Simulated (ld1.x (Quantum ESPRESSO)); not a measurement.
# A PAW potential for holmium, from input to tests

Task: generate the file, and judge it by its errors in other configurations, its logarithmic derivatives, its ghosts and its cutoff.

Method: ld1.x (Quantum ESPRESSO) 7.5, PBE, scalar-relativistic.

## Step 1: Starting point

The settings as typed:

```json
{
  "element": "holmium (Ho, Z = 67)",
  "type": "PAW",
  "frozen core": "[Kr] 4d10",
  "valence charge": "21",
  "reference configuration": "4f11 5s2 5p6 5d0 6s2 6p0",
  "partial waves": "5s (bound): rcut 2.20, rcutus 2.40 bohr; 6s (bound): rcut 2.20, rcutus 2.40 bohr; 5p (bound): rcut 2.00, rcutus 2.10 bohr; 6p (bound, empty): rcut 2.00, rcutus 2.10 bohr; 5d (bound, empty): rcut 2.30, rcutus 3.20 bohr; 5d channel at 3.15 Ry: rcut 2.30, rcutus 3.20 bohr; 4f (bound): rcut 0.80, rcutus 0.85 bohr; 4f channel at 0.35 Ry: rcut 0.80, rcutus 0.85 bohr",
  "local potential": "all-electron potential smoothed inside 0.70 bohr (lloc = -1)",
  "core correction": "Bessel-smoothed model core inside 0.75 bohr",
  "augmentation charge": "BESSEL, radius 0.90 bohr"
}
```

## Step 2: Generating the potential

The input, Ho.in:

```
 &input
   title='Ho', zed=67., rel=1, dft='PBE', iswitch=3,
   config='[Xe] 4f11 5d0 6s2 6p0',
   nld=4, rlderiv=3.50, eminld=-6.0, emaxld=5.0, deld=0.02
 /
 &inputp
   pseudotype=3, lpaw=.true., tm=.true., lloc=-1, rcloc=0.70,
   nlcc=.true., new_core_ps=.true., rcore=0.75,
   which_augfun='BESSEL', rmatch_augfun=0.90,
   file_pseudopw='Ho.UPF', file_wfcaegen='ae.wfc', file_wfcncgen='nc.wfc', file_beta='beta', file_chi='chi', file_wfcusgen='us.wfc'
 /
8
5S  1  0   2.00   0.00  2.20  2.40  0.0
6S  2  0   2.00   0.00  2.20  2.40  0.0
5P  2  1   6.00   0.00  2.00  2.10  0.0
6P  3  1   0.00   0.00  2.00  2.10  0.0
5D  3  2   0.00   0.00  2.30  3.20  0.0
5D  3  2   0.00   3.15  2.30  3.20  0.0
4F  4  3  11.00   0.00  0.80  0.85  0.0
4F  4  3   0.00   0.35  0.80  0.85  0.0
 &test
   configts(1)='4f11 5s2 5p6 5d0 6s2 6p0'
 /
```

On the command line:

```sh
ld1.x < Ho.in > Ho.out
```

What the program wrote to Ho.out (without the banner and most projector matrices):

```text
     Program LD1 v.7.5
     --------------------------- All-electron run ----------------------------

     Ho
     scalar relativistic calculation

     atomic number is 67.00
     dft =PBE   lsd =0 sic =0 latt =0  beta=0.20 tr2=1.0E-14
     Exchange-correlation= PBE
                           (   1   4   3   4   0   0   0)
     mesh =1265 r(mesh) =  99.01857 a.u. xmin = -7.00 dx = 0.01250
     1 Ry =  13.60569312 eV, c = 137.03599908

     n l     nl                  e(Ry)          e(Ha)          e(eV)
     1 0     1S 1( 2.00)     -4079.2450     -2039.6225    -55500.9551
     2 0     2S 1( 2.00)      -682.3114      -341.1557     -9283.3201
     2 1     2P 1( 6.00)      -604.4129      -302.2064     -8223.4560
     3 0     3S 1( 2.00)      -152.3901       -76.1951     -2073.3734
     3 1     3P 1( 6.00)      -128.5900       -64.2950     -1749.5567
     4 0     4S 1( 2.00)       -30.0998       -15.0499      -409.5280
     4 1     4P 1( 6.00)       -22.2694       -11.1347      -302.9907
     3 2     3D 1(10.00)       -98.4148       -49.2074     -1339.0017
     5 0     5S 1( 2.00)        -3.7025        -1.8513       -50.3753
     5 1     5P 1( 6.00)        -1.9011        -0.9505       -25.8656
     4 2     4D 1(10.00)       -11.6975        -5.8488      -159.1532
     4 3     4F 1(11.00)        -0.2309        -0.1155        -3.1421
     5 2     5D 1( 0.00)        -0.0766        -0.0383        -1.0416
     6 0     6S 1( 2.00)        -0.2784        -0.1392        -3.7880
     6 1     6P 1( 0.00)        -0.0843        -0.0421        -1.1463

     final scf error:  9.4E-15 reached in  24 iterations

     Etot =  -25232.704068 Ry,  -12616.352034 Ha, -343308.428208 eV

     Ekin =   27292.082600 Ry,   13646.041300 Ha,  371327.700541 eV
     Encl =  -61840.447780 Ry,  -30920.223890 Ha, -841382.155079 eV
     Eh   =    9856.161961 Ry,    4928.080980 Ha,  134099.915006 eV
     Exc  =    -540.500848 Ry,    -270.250424 Ha,   -7353.888677 eV

     normalization and overlap integrals

     s(1S/1S) =  1.000000  <r> =   0.0207  <r2> =    0.0006  r(max) =   0.0132
     s(2S/2S) =  1.000000  <r> =   0.0881  <r2> =    0.0092  r(max) =   0.0749
     s(2P/2P) =  1.000000  <r> =   0.0781  <r2> =    0.0074  r(max) =   0.0605
     s(3S/3S) =  1.000000  <r> =   0.2298  <r2> =    0.0604  r(max) =   0.2113
     s(3P/3P) =  1.000000  <r> =   0.2289  <r2> =    0.0607  r(max) =   0.2086
     s(4S/4S) =  1.000000  <r> =   0.5188  <r2> =    0.3038  r(max) =   0.4821
     s(4P/4P) =  1.000000  <r> =   0.5501  <r2> =    0.3443  r(max) =   0.5068
     s(3D/3D) =  1.000000  <r> =   0.2079  <r2> =    0.0507  r(max) =   0.1687
     s(5S/5S) =  1.000000  <r> =   1.2768  <r2> =    1.8375  r(max) =   1.1420
     s(5P/5P) =  1.000000  <r> =   1.5214  <r2> =    2.6430  r(max) =   1.2941
     s(4D/4D) =  1.000000  <r> =   0.5964  <r2> =    0.4131  r(max) =   0.5261
     s(4F/4F) =  1.000001  <r> =   0.8561  <r2> =    1.0316  r(max) =   0.5261
     s(5D/5D) =  1.000000  <r> =   3.5967  <r2> =   16.9538  r(max) =   2.1071
     s(6S/6S) =  1.000000  <r> =   4.0657  <r2> =   18.8738  r(max) =   3.4308
     s(6P/6P) =  1.000000  <r> =   5.9222  <r2> =   40.6555  r(max) =   4.7484

     ------------------------ End of All-electron run ------------------------

     --------------------- Generating PAW atomic setup --------------------

      Generating local potential from pseudized AE potential:
      Matching radius rcloc =   0.7000

      Local pseudo, rcloc= 0.701 Estimated cut-off energy=    50.27 Ry

      Computing core charge for nlcc:

       r > 0.76 : true rho core
      Core charge pseudized with two Bessel functions
      Integrated core pseudo-charge :  26.71
      Wfc-us  5S rcutus= 2.388  Estimated cut-off energy=    10.01 Ry
      Wfc-us  6S rcutus= 2.388  Estimated cut-off energy=    20.41 Ry
      Wfc-us  5P rcutus= 2.107  Estimated cut-off energy=    18.73 Ry
      Wfc-us  6P rcutus= 2.107  Estimated cut-off energy=    32.08 Ry
      Wfc-us  5D rcutus= 3.223  Estimated cut-off energy=    10.88 Ry
      Wfc-us  5D rcutus= 3.223  Estimated cut-off energy=    12.34 Ry
      Wfc-us  4F rcutus= 0.857  Estimated cut-off energy=   212.76 Ry
      Wfc-us  4F rcutus= 0.857  Estimated cut-off energy=   215.45 Ry

     Required augmentation: BESSEL   radius:    0.900000
     Suggested rho cutoff for augmentation: 190.61 Ry

     Estimated PAW energy = -829.597178 Ryd

     The PAW screened D coefficients
    13.98059    13.06515     0.00000     0.00000     0.00000     0.00000
     0.00000     0.00000
    13.06515    10.81776     0.00000     0.00000     0.00000     0.00000
     0.00000     0.00000
     0.00000     0.00000     4.07090     1.34309     0.00000     0.00000
     0.00000     0.00000
     0.00000     0.00000     1.34309     0.41287     0.00000     0.00000
     0.00000     0.00000
     0.00000     0.00000     0.00000     0.00000     0.00895     0.07649
     0.00000     0.00000
     0.00000     0.00000     0.00000     0.00000     0.07649     0.44250
     0.00000     0.00000
     0.00000     0.00000     0.00000     0.00000     0.00000     0.00000
    -2.65304    -1.65838
     0.00000     0.00000     0.00000     0.00000     0.00000     0.00000
    -1.65838    -1.03462

     The PAW descreened D coefficients (US)
     7.00006   -13.14789     0.00000     0.00000     0.00000     0.00000
     0.00000     0.00000
   -13.14789   -11.07045     0.00000     0.00000     0.00000     0.00000
     0.00000     0.00000
     0.00000     0.00000    -1.44551    -2.22347     0.00000     0.00000
     0.00000     0.00000
     0.00000     0.00000    -2.22347    -0.96117     0.00000     0.00000
     0.00000     0.00000
     0.00000     0.00000     0.00000     0.00000     9.44049    11.97061
     0.00000     0.00000
     0.00000     0.00000     0.00000     0.00000    11.97061     6.63320
     0.00000     0.00000
     0.00000     0.00000     0.00000     0.00000     0.00000     0.00000
    11.59440     7.60225
     0.00000     0.00000     0.00000     0.00000     0.00000     0.00000
     7.60225     4.98376

     ------------------- End of pseudopotential generation -------------------

     [... the all-electron block is printed once more ...]


     Computing logarithmic derivative in   3.49585
     Computing logarithmic derivative in   3.49585
     Computing the partial wave expansion
     R is outside the sphere for l=    0 j= 0.00
     R is outside the sphere for l=    0 j= 0.00
     R is outside the sphere for l=    1 j= 0.00
     R is outside the sphere for l=    1 j= 0.00
     R is outside the sphere for l=    2 j= 0.00
     R is outside the sphere for l=    2 j= 0.00
     R is outside the sphere for l=    3 j= 0.00
     R is outside the sphere for l=    3 j= 0.00

     ---------------------- Testing the pseudopotential ----------------------

     Ho
     scalar relativistic calculation

     atomic number is 67.00   valence charge is 21.00
     dft = SLA  PW   PBX  PBC   lsd =0 sic =0 latt =0  beta=0.20 tr2=1.0E-14
     mesh =1265 r(mesh) =  99.01857 xmin = -7.00 dx = 0.01250

     n l     nl             e AE (Ry)        e PS (Ry)    De AE-PS (Ry)
     4 3     4F   1(11.00)       -0.23094       -0.23110        0.00016
     1 0     5S   1( 2.00)       -3.70252       -3.70272        0.00021
     2 1     5P   1( 6.00)       -1.90109       -1.90126        0.00017
     3 2     5D   1( 0.00)       -0.07655       -0.07667        0.00012
     2 0     6S   1( 2.00)       -0.27842       -0.27847        0.00006
     3 1     6P   1( 0.00)       -0.08425       -0.08430        0.00004

     eps = 3.2E-16  iter = 18

     Etot =  -25232.704068 Ry,  -12616.352034 Ha, -343308.428208 eV
     Etotps =  -829.596304 Ry,    -414.798152 Ha,  -11287.232725 eV

     Ekin =     636.401932 Ry,     318.200966 Ha,    8658.689396 eV
     Encl =   -1251.863494 Ry,    -625.931747 Ha,  -17032.470537 eV
     Ehrt =     326.365644 Ry,     163.182822 Ha,    4440.430798 eV
     Ecxc =    -540.500386 Ry,    -270.250193 Ha,   -7353.882382 eV
     (Ecc =    -106.199649 Ry,     -53.099825 Ha,   -1444.919837 eV)

     ---------------------- End of pseudopotential test ----------------------
```

It took 4.2 s on 1 thread of Intel Xeon Platinum 8488C, shared host. This counts the later configuration tests of the new file too.

Partial waves on a coarse radial grid (AE all-electron, PS pseudo):

| r (bohr) | 5d AE | 5d PS |
| --- | --- | --- |
| 0.160 | 0.1172 | 0.0007 |
| 0.320 | -0.1192 | 0.0054 |
| 0.480 | -0.1975 | 0.0177 |
| 0.640 | -0.0996 | 0.0400 |
| 0.800 | 0.0507 | 0.0733 |
| 0.960 | 0.1915 | 0.1173 |
| 1.120 | 0.3043 | 0.1699 |
| 1.280 | 0.3877 | 0.2282 |
| 1.440 | 0.4459 | 0.2883 |
| 1.600 | 0.4841 | 0.3461 |
| 1.760 | 0.5072 | 0.3978 |
| 1.920 | 0.5193 | 0.4406 |
| 2.080 | 0.5234 | 0.4725 |
| 2.240 | 0.5220 | 0.4930 |
| 2.400 | 0.5167 | 0.5028 |
| 2.560 | 0.5089 | 0.5038 |
| 2.720 | 0.4994 | 0.4983 |
| 2.880 | 0.4889 | 0.4890 |
| 3.040 | 0.4777 | 0.4778 |
| 3.200 | 0.4662 | 0.4662 |
| 3.360 | 0.4544 | 0.4544 |
| 3.520 | 0.4424 | 0.4424 |
| 3.680 | 0.4302 | 0.4302 |
| 3.840 | 0.4177 | 0.4177 |
| 4.000 | 0.4051 | 0.4051 |
| 4.160 | 0.3924 | 0.3924 |

[end of part 1 of 2]
